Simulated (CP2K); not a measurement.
# revPBE-D3(BJ)/TZV2P-MOLOPT-PBE-GTH (core potential) run of C2H6AlCl (dimethylaluminum chloride)

Aim: the energy change on altering one bond length of C2H6AlCl (dimethylaluminum chloride) at revPBE-D3(BJ)/TZV2P-MOLOPT-PBE-GTH (core potential), from 2 runs. 

The results are computed with CP2K 2026.2.

### Step 1. The system as given

C2H6AlCl has 10 atoms, charge 0, and is taken as a singlet. As SMILES, `[CH3][Al]([CH3])[Cl]`. The coordinates come from a PBE0-D4/def2-TZVP relaxation.

Bond lengths: C1–Al2 1.942 Å, Al2–C3 1.942 Å, Al2–Cl4 2.114 Å, C1–H5 1.092 Å, C1–H6 1.095 Å, C1–H7 1.095 Å, C3–H8 1.095 Å, C3–H9 1.093 Å, C3–H10 1.094 Å. Some angles: C1–Al2–C3 125.8°, C1–Al2–Cl4 117.8°, C3–Al2–Cl4 116.4°, Al2–C1–H5 112.5°, Al2–C1–H6 110.7°, Al2–C1–H7 110.7°, Al2–C3–H8 110.7°, Al2–C3–H9 112.6°, Al2–C3–H10 110.7°, H5–C1–H6 108.1°.

### Step 2. The energy at revPBE-D3(BJ)/TZV2P-MOLOPT-PBE-GTH (core potential)

File molecule.xyz:

```xyz
10

C     -0.517700     1.358200    -0.989200
Al    -0.252300    -0.446600    -0.322400
C      0.742200    -0.932200     1.273500
Cl    -1.112300    -2.038200    -1.415400
H     -1.121400     1.383800    -1.898300
H     -1.010200     1.981400    -0.235400
H      0.443800     1.835600    -1.206000
H      0.102400    -1.471200     1.979300
H      1.158700    -0.063300     1.788800
H      1.566900    -1.607500     1.025200
```

File calc.inp:

```
&FORCE_EVAL
  METHOD QS
  &DFT
    BASIS_SET_FILE_NAME BASIS_MOLOPT_UZH
    POTENTIAL_FILE_NAME POTENTIAL_UZH
    &QS
      METHOD GPW
      EPS_DEFAULT 1.0E-10
    &END QS
    &MGRID
      CUTOFF 400
      REL_CUTOFF 50
      NGRIDS 4
    &END MGRID
    &POISSON
      PERIODIC NONE
      POISSON_SOLVER MULTIPOLE
    &END POISSON
    &SCF
      SCF_GUESS ATOMIC
      EPS_SCF 1.0E-06
      MAX_SCF 80
      ADDED_MOS 10
      &DIAGONALIZATION
        ALGORITHM STANDARD
      &END DIAGONALIZATION
      &MIXING
        METHOD PULAY_MIXING
        ALPHA 0.2
        NBUFFER 8
      &END MIXING
    &END SCF
    &XC
      &XC_FUNCTIONAL
        &PBE
          PARAMETRIZATION REVPBE
        &END PBE
      &END XC_FUNCTIONAL
      &VDW_POTENTIAL
        POTENTIAL_TYPE PAIR_POTENTIAL
        &PAIR_POTENTIAL
          TYPE DFTD3(BJ)
          PARAMETER_FILE_NAME dftd3.dat
          REFERENCE_FUNCTIONAL revPBE
          R_CUTOFF 15
        &END PAIR_POTENTIAL
      &END VDW_POTENTIAL
    &END XC
    &PRINT
      &MOMENTS
        PERIODIC F
        REFERENCE COM
        MAX_MOMENT 1
      &END MOMENTS
      &MO ON
        ENERGIES T
        OCCUPATION_NUMBERS T
        NDIGITS 6
        &EACH
          QS_SCF 0
        &END EACH
        ADD_LAST NUMERIC
      &END MO
      &HIRSHFELD OFF
      &END HIRSHFELD
    &END PRINT
  &END DFT
  # structure
  &SUBSYS
    # box in angstrom
    &CELL
      ABC 9.7 11 10.9
      PERIODIC NONE
    &END CELL
    &TOPOLOGY
      COORD_FILE_NAME molecule.xyz
      COORD_FILE_FORMAT XYZ
      &CENTER_COORDINATES
      &END CENTER_COORDINATES
    &END TOPOLOGY
    &KIND C
      BASIS_SET TZV2P-MOLOPT-PBE-GTH-q4
      POTENTIAL GTH-PBE-q4
    &END KIND
    &KIND Al
      BASIS_SET TZV2P-MOLOPT-PBE-GTH-q3
      POTENTIAL GTH-PBE-q3
    &END KIND
    &KIND Cl
      BASIS_SET TZV2P-MOLOPT-PBE-GTH-q7
      POTENTIAL GTH-PBE-q7
    &END KIND
    &KIND H
      BASIS_SET TZV2P-MOLOPT-PBE-GTH-q1
      POTENTIAL GTH-PBE-q1
    &END KIND
  &END SUBSYS
&END FORCE_EVAL

&GLOBAL
  PROJECT calc
  RUN_TYPE ENERGY
  PRINT_LEVEL MEDIUM
&END GLOBAL
```

On the command line:

```sh
$ OMP_NUM_THREADS=1 cp2k.psmp -i calc.inp -o calc.out
```

Output:

```text
CP2K| version string:                                       CP2K version 2026.2
[...]
 GLOBAL| Method name                                                        CP2K
[...]
 GLOBAL| Run type                                                         ENERGY
[...]
 DFT| Spin restricted Kohn-Sham (RKS) calculation                            RKS
 DFT| Multiplicity                                                             1
[...]
 DFT| Charge                                                                   0
[...]
 FUNCTIONAL| PBE:
[...]
 QS| Method:                                                                 GPW
[...]
 QS| Density cutoff [a.u.]:                                                200.0
[...]
 QS| Relative density cutoff [a.u.]:                                        25.0
[...]
                             - Atoms:                                         10
[...]
                             - Spherical basis functions:                    200
[...]
 Number of electrons:                                                         24
[...]
     1 NoMix/Diag. 0.20E+00    1.3     1.68816356       -31.5175240589 -3.15E+01
[...]
    19 Pulay/Diag. 0.20E+00    1.6     0.00000079       -32.1205537686 -1.62E-07
  *** SCF run converged in    19 steps ***
[...]
  Overlap energy of the core charge distribution:               0.00000173793900
  Self energy of the core charge distribution:                -74.44470244299733
  Core Hamiltonian energy:                                     20.32050073941556
  Hartree energy:                                              31.44841367531067
  Exchange-correlation energy:                                 -9.42856028422466
  Dispersion energy:                                           -0.01620719406878
  Total energy:                                               -32.12055376862553
[...]
                     Mulliken Population Analysis
 #  Atom  Element  Kind  Atomic population                           Net charge
       1     C        1          4.151700                             -0.151700
       2     Al       2          2.282952                              0.717048
       3     C        1          4.150453                             -0.150453
       4     Cl       3          7.396727                             -0.396727
       5     H        4          0.987335                              0.012665
       6     H        4          1.010046                             -0.010046
       7     H        4          1.010496                             -0.010496
       8     H        4          1.004131                             -0.004131
       9     H        4          1.002516                             -0.002516
      10     H        4          1.003644                             -0.003644
 # Total charge                             24.000000                 -0.000000
[...]
  Dipole moment [Debye]
    X=  0.8749693E+00 Y=  0.1595058E+01 Z=  0.1092200E+01  Total=      2.1219524
 ENERGY| Total FORCE_EVAL ( QS ) energy [hartree]            -32.120553768625534
[...]
```

Run time: 30 s. Hardware: 1 thread of Arm Neoverse V2, shared host; peak memory 1.5 GiB.

### Step 3. The distorted shape at the same level

File mol.inp:

```
&GLOBAL
  PROJECT_NAME mol
  RUN_TYPE ENERGY
  PRINT_LEVEL MEDIUM
&END GLOBAL

&FORCE_EVAL
  METHOD Quickstep
  &DFT
    BASIS_SET_FILE_NAME BASIS_MOLOPT_UZH
    POTENTIAL_FILE_NAME POTENTIAL_UZH
    CHARGE 0
    MULTIPLICITY 1
    &QS
      METHOD GPW
      EPS_DEFAULT 1.0E-10
    &END QS
    &MGRID
      CUTOFF 400
      REL_CUTOFF 50
      NGRIDS 4
    &END MGRID
    &POISSON
      PERIODIC NONE
      POISSON_SOLVER MULTIPOLE
    &END POISSON
    &SCF
      SCF_GUESS ATOMIC
      EPS_SCF 1.0E-06
      MAX_SCF 80
      ADDED_MOS 3
      &DIAGONALIZATION
        ALGORITHM STANDARD
      &END DIAGONALIZATION
      &MIXING
        METHOD BROYDEN_MIXING
        ALPHA 0.3
        NBUFFER 4
      &END MIXING
    &END SCF
    &XC
      &XC_FUNCTIONAL
        &PBE
          PARAMETRIZATION REVPBE
        &END PBE
      &END XC_FUNCTIONAL
      &VDW_POTENTIAL
        POTENTIAL_TYPE PAIR_POTENTIAL
        &PAIR_POTENTIAL
          TYPE DFTD3(BJ)
          PARAMETER_FILE_NAME dftd3.dat
          REFERENCE_FUNCTIONAL revPBE
          R_CUTOFF 15
        &END PAIR_POTENTIAL
      &END VDW_POTENTIAL
    &END XC
    &PRINT
      &MOMENTS
        PERIODIC F
        REFERENCE COM
        MAX_MOMENT 1
      &END MOMENTS
      &MO ON
        ENERGIES T
        OCCUPATION_NUMBERS T
        NDIGITS 6
        &EACH
          QS_SCF 0
        &END EACH
        ADD_LAST NUMERIC
      &END MO
      &HIRSHFELD OFF
      &END HIRSHFELD
    &END PRINT
  &END DFT
  &SUBSYS
    &CELL
      ABC [angstrom] 9.9 11.5 10.9
      PERIODIC NONE
    &END CELL
    &COORD
      C     -0.259709     1.835664    -0.661311
      Al     0.005691     0.030864     0.005489
      C      1.000191    -0.454736     1.601389
      Cl    -1.112300    -2.038200    -1.415400
      H     -0.863409     1.861264    -1.570411
      H     -0.752209     2.458864     0.092489
      H      0.701791     2.313064    -0.878111
      H      0.360391    -0.993736     2.307189
      H      1.416691     0.414164     2.116689
      H      1.824891    -1.130036     1.353089
    &END COORD
    &TOPOLOGY
      &CENTER_COORDINATES
      &END CENTER_COORDINATES
    &END TOPOLOGY
    &KIND C
      BASIS_SET TZV2P-MOLOPT-PBE-GTH-q4
      POTENTIAL GTH-PBE-q4
    &END KIND
    &KIND Al
      BASIS_SET TZV2P-MOLOPT-PBE-GTH-q3
      POTENTIAL GTH-PBE-q3
    &END KIND
    &KIND Cl
      BASIS_SET TZV2P-MOLOPT-PBE-GTH-q7
      POTENTIAL GTH-PBE-q7
    &END KIND
    &KIND H
      BASIS_SET TZV2P-MOLOPT-PBE-GTH-q1
      POTENTIAL GTH-PBE-q1
    &END KIND
  &END SUBSYS
&END FORCE_EVAL
```

On the command line:

```sh
$ OMP_NUM_THREADS=1 cp2k.psmp -i mol.inp > mol.out 2>&1
```

Output:

```text
CP2K| version string:                                       CP2K version 2026.2
[...]
 GLOBAL| Method name                                                        CP2K
[...]
 GLOBAL| Run type                                                         ENERGY
[...]
 DFT| Spin restricted Kohn-Sham (RKS) calculation                            RKS
 DFT| Multiplicity                                                             1
[...]
 DFT| Charge                                                                   0
[...]
 FUNCTIONAL| PBE:
[...]
 QS| Method:                                                                 GPW
[...]
 QS| Density cutoff [a.u.]:                                                200.0
[...]
 QS| Relative density cutoff [a.u.]:                                        25.0
[...]
                             - Atoms:                                         10
[...]
                             - Spherical basis functions:                    200
[...]
 Number of electrons:                                                         24
[...]
     1 NoMix/Diag. 0.30E+00    1.4     1.67961418       -31.4263360760 -3.14E+01
[...]
    30 Broy./Diag. 0.30E+00    1.7     0.00000075       -32.0742874015  3.64E-07
  *** SCF run converged in    30 steps ***
[...]
  Overlap energy of the core charge distribution:               0.00000173765598
  Self energy of the core charge distribution:                -74.44470244299733
  Core Hamiltonian energy:                                     20.09558335151407
  Hartree energy:                                              31.63023207043845
  Exchange-correlation energy:                                 -9.34038094302420
  Dispersion energy:                                           -0.01502117506350
  Total energy:                                               -32.07428740147652
[...]
                     Mulliken Population Analysis
 #  Atom  Element  Kind  Atomic population                           Net charge
       1     C        1          4.120981                             -0.120981
       2     Al       2          2.277680                              0.722320
       3     C        1          4.118824                             -0.118824
       4     Cl       3          7.520161                             -0.520161
       5     H        4          0.976901                              0.023099
       6     H        4          1.001558                             -0.001558
       7     H        4          1.001769                             -0.001769
       8     H        4          0.993980                              0.006020
       9     H        4          0.994621                              0.005379
      10     H        4          0.993524                              0.006476
 # Total charge                             24.000000                  0.000000
[...]
  Dipole moment [Debye]
    X=  0.2214929E+01 Y=  0.4052072E+01 Z=  0.2789290E+01  Total=      5.3949366
 ENERGY| Total FORCE_EVAL ( QS ) energy [hartree]            -32.074287401476525
[...]
```

It took 51 s on 1 thread of Arm Neoverse V2, shared host; peak memory 1.4 GiB.

### Step 4. Outcome

At revPBE-D3(BJ)/TZV2P-MOLOPT-PBE-GTH (core potential):

| quantity | value |
| --- | --- |
| first shape: total energy | -32.12055 Eh |
| first shape: dipole moment | 2.12 D |
| first shape: HOMO energy | -6.55 eV |
| first shape: LUMO energy | -1.27 eV |
| first shape: HOMO–LUMO gap | 5.28 eV |
| first shape: dispersion energy | -42.55 kJ/mol |
| distorted shape: total energy | -32.07429 Eh |
| distorted shape: dipole moment | 5.39 D |
| distorted shape: HOMO energy | -6.11 eV |
| distorted shape: LUMO energy | -2.14 eV |
| distorted shape: HOMO–LUMO gap | 3.97 eV |
| distorted shape: dispersion energy | -39.44 kJ/mol |
| energy change with the Al2–Cl4 bond stretched from 2.114 to 2.748 Å | 1.259 eV |

In words: With the Al2–Cl4 bond stretched from 2.114 to 2.748 Å the energy rises by 1.26 eV (29 kcal/mol). The first shape isn't relaxed at this level, so the change isn't measured from a minimum.
